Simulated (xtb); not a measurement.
**C3H8AlF (SMILES C[CH2][Al]([CH3])[F]) at GFN2-xTB**

Wanted: a geometry optimisation of C3H8AlF. 

The calculation is run with xtb 6.7.1 later snapshot.

2 further runs of the same task are left out: 2 set aside as unsound or not needed.

## Step 1: The structure to begin with

C3H8AlF has 13 atoms, charge 0, and is taken as a singlet. As SMILES, `C[CH2][Al]([CH3])[F]`. The shape is that of a PBE0-D4/def2-TZVP optimisation. This is one conformer, not always the lowest. The run starts from this shape.

Bond lengths: C1–C2 1.529 Å, C2–Al3 1.952 Å, Al3–C4 1.944 Å, Al3–F5 1.659 Å, C1–H6 1.094 Å, C1–H7 1.094 Å, C1–H8 1.094 Å, C2–H9 1.098 Å, C2–H10 1.098 Å, C4–H11 1.092 Å, C4–H12 1.095 Å, C4–H13 1.095 Å. Some angles: C1–C2–Al3 115.5°, C2–Al3–C4 125.5°, C2–Al3–F5 116.7°, C4–Al3–F5 117.8°, C1–C2–H9 110.4°, C1–C2–H10 110.4°, Al3–C2–H9 107.9°, Al3–C2–H10 107.8°, C2–C1–H6 112.1°, C2–C1–H7 111.8°.

## Step 2: A structure relaxation at GFN2-xTB

Contents of .CHRG:

```
0
```

Contents of .UHF:

```
0
```

Contents of struc.xyz:

```xyz
13

C     -1.32700     0.89050     0.81140
C     -0.27050     1.32800    -0.20340
Al     0.96580    -0.06730    -0.78270
C      0.95780    -1.91040    -0.16510
F      2.11280     0.36940    -1.89890
H     -1.98830     1.71350     1.09840
H     -0.87390     0.50790     1.73030
H     -1.96170     0.09140     0.41830
H     -0.74940     1.74620    -1.09800
H      0.32450     2.15820     0.19830
H      1.77420    -2.49560    -0.59360
H      0.01640    -2.40580    -0.42570
H      1.03990    -1.96100     0.92550
```

The run is started by

```bash
$ xtb --gfn 2 -o vtight --parallel 1 -- struc.xyz > run.log
```

Log:

```text
* xtb version 6.7.1
[...]
          :  # basis functions                  34          :
[...]
          :  # electrons                        30          :
[...]
          :  Hamiltonian                  GFN2-xTB          :
[...]
          :  net charge                          0          :
          :  unpaired electrons                  0          :
[...]
   *** convergence criteria satisfied after 12 iterations ***
[...]
   *** GEOMETRY OPTIMIZATION CONVERGED AFTER 15 ITERATIONS ***
[...]
   *** convergence criteria satisfied after 3 iterations ***
[...]
         ::                     SUMMARY                     ::
         :::::::::::::::::::::::::::::::::::::::::::::::::::::
         :: total energy             -16.360865479468 Eh    ::
         :: gradient norm              0.000017658525 Eh/a0 ::
         :: HOMO-LUMO gap              4.035673836749 eV    ::
         ::.................................................::
         :: SCC energy               -16.537131028097 Eh    ::
         :: -> isotropic ES            0.042270664916 Eh    ::
         :: -> anisotropic ES          0.003527151984 Eh    ::
         :: -> anisotropic XC          0.001955618119 Eh    ::
         :: -> dispersion             -0.005636924827 Eh    ::
         :: repulsion energy           0.176265548629 Eh    ::
         :: add. restraining           0.000000000000 Eh    ::
         :: total charge              -0.000000000000 e     ::
         :::::::::::::::::::::::::::::::::::::::::::::::::::::
[...]
        15        2.0000           -0.3712625             -10.1026 (HOMO)
        16                         -0.2229542              -6.0669 (LUMO)
[...]
     #   Z          covCN         q      C6AA      α(0)
     1   6          3.771    -0.099    22.416     6.747
     2   6          3.656    -0.157    23.879     7.015
     3  13          2.367     0.365   102.328    21.278
     4   6          3.609    -0.215    25.391     7.278
     5   9          0.672    -0.280    12.113     4.108
     6   1          0.924     0.033     2.546     2.495
     7   1          0.925     0.034     2.529     2.487
     8   1          0.925     0.034     2.526     2.485
     9   1          0.923     0.053     2.282     2.363
    10   1          0.923     0.053     2.280     2.361
    11   1          0.924     0.070     2.091     2.261
    12   1          0.924     0.054     2.268     2.355
    13   1          0.924     0.054     2.270     2.356
[...]
     #   Z sym  total        # sym  WBO       # sym  WBO       # sym  WBO
 ---------------------------------------------------------------------------
     1   6      3.997 --     2      1.000     6      0.983     7      0.983
                             8      0.983
     2   6      3.944 --     1      1.000     3      0.987     9      0.920
                            10      0.920
     3  13      3.618 --     5      1.209     4      1.031     2      0.987
     4   6      3.938 --     3      1.031    13      0.932    12      0.931
                            11      0.921
     5   9      1.275 --     3      1.209
     6   1      0.999 --     1      0.983
     7   1      0.999 --     1      0.983
     8   1      0.999 --     1      0.983
     9   1      0.997 --     2      0.920
    10   1      0.997 --     2      0.920
[...]
molecular dipole:
                 x           y           z       tot (Debye)
 q only:       -0.524      -0.264       0.521
   full:       -0.659      -0.308       0.646       2.473
molecular quadrupole (traceless):
[...]
          | TOTAL ENERGY              -16.360865479468 Eh   |
          | GRADIENT NORM               0.000017658525 Eh/α |
          | HOMO-LUMO GAP               4.035673836749 eV   |
           -------------------------------------------------
[...]
```

Standard error:

```text
normal termination of xtb
```

It also wrote xtbopt.xyz:

```text
13
 energy: -16.360865479468 gnorm: 0.000017658525 xtb: 6.7.1
C           -1.33445764674828        0.92161637250294        0.81272288214557
C           -0.28916979546128        1.38428372016094       -0.21040279080707
Al           0.96221331085642       -0.07675689419504       -0.77149081574897
C            0.96452776534240       -1.97017935212845       -0.15952325592284
F            2.12382985109856        0.35357275835265       -1.87365002516898
H           -2.00041794829874        1.73813937062987        1.09345977513124
H           -0.85289753729908        0.55100651171428        1.71581150403472
H           -1.94065263526776        0.11378119430809        0.40677940132370
H           -0.80427226459766        1.80155748342322       -1.08732720833122
H            0.27514497065090        2.22959117451240        0.20845539447104
H            1.79737923144793       -2.51175134144331       -0.61893568534249
H            0.04782962105436       -2.50258324940846       -0.42451995972414
H            1.07154307722220       -2.06727774842914        0.92342078393941
```

It took 0.14 s on 1 thread of Arm Neoverse N1, shared host.

Steps, from the record of the run:

```
step  energy from the first frame kept (eV)
   0                                 0.0000
   1                                -0.0445
   2                                -0.0514
   3                                -0.0521
   4                                -0.0524
   5                                -0.0526
   6                                -0.0526
   7                                -0.0526
   8                                -0.0526
   9                                -0.0526
  10                                -0.0527
  11                                -0.0527
  12                                -0.0527
  13                                -0.0527
  14                                -0.0527
```

After the run. Bond lengths: C1–C2 1.534 Å, C2–Al3 2.004 Å, Al3–C4 1.990 Å, Al3–F5 1.658 Å, C1–H6 1.090 Å, C1–H7 1.088 Å, C1–H8 1.089 Å, C2–H9 1.099 Å, C2–H10 1.099 Å, C4–H11 1.095 Å, C4–H12 1.093 Å, C4–H13 1.093 Å. Some angles: C1–C2–Al3 113.1°, C2–Al3–C4 127.5°, C2–Al3–F5 115.7°, C4–Al3–F5 116.8°, C1–C2–H9 109.1°, C1–C2–H10 109.1°, Al3–C2–H9 110.2°, Al3–C2–H10 110.3°, C2–C1–H6 111.2°, C2–C1–H7 110.8°.

## Step 3: Outcome

Level: GFN2-xTB.

| quantity | value |
| --- | --- |
| total energy at the end | -16.36087 Eh |
| dipole moment | 2.47 D |
| HOMO energy | -10.10 eV |
| LUMO energy | -6.07 eV |
| HOMO–LUMO gap | 4.04 eV |
| dispersion energy | -14.80 kJ/mol |
| mean polarisability (D4 model) | 65.6 bohr³ |

At the final geometry: Bond lengths: C1–C2 1.534 Å, C2–Al3 2.004 Å, Al3–C4 1.990 Å, Al3–F5 1.658 Å, C1–H6 1.090 Å, C1–H7 1.088 Å, C1–H8 1.089 Å, C2–H9 1.099 Å, C2–H10 1.099 Å, C4–H11 1.095 Å, C4–H12 1.093 Å, C4–H13 1.093 Å. Some angles: C1–C2–Al3 113.1°, C2–Al3–C4 127.5°, C2–Al3–F5 115.7°, C4–Al3–F5 116.8°, C1–C2–H9 109.1°, C1–C2–H10 109.1°, Al3–C2–H9 110.2°, Al3–C2–H10 110.3°, C2–C1–H6 111.2°, C2–C1–H7 110.8°. The optimisation took 15 steps and changed the energy by -0.053 eV. Mulliken charges run from -0.28 on F5 to +0.36 on Al3.
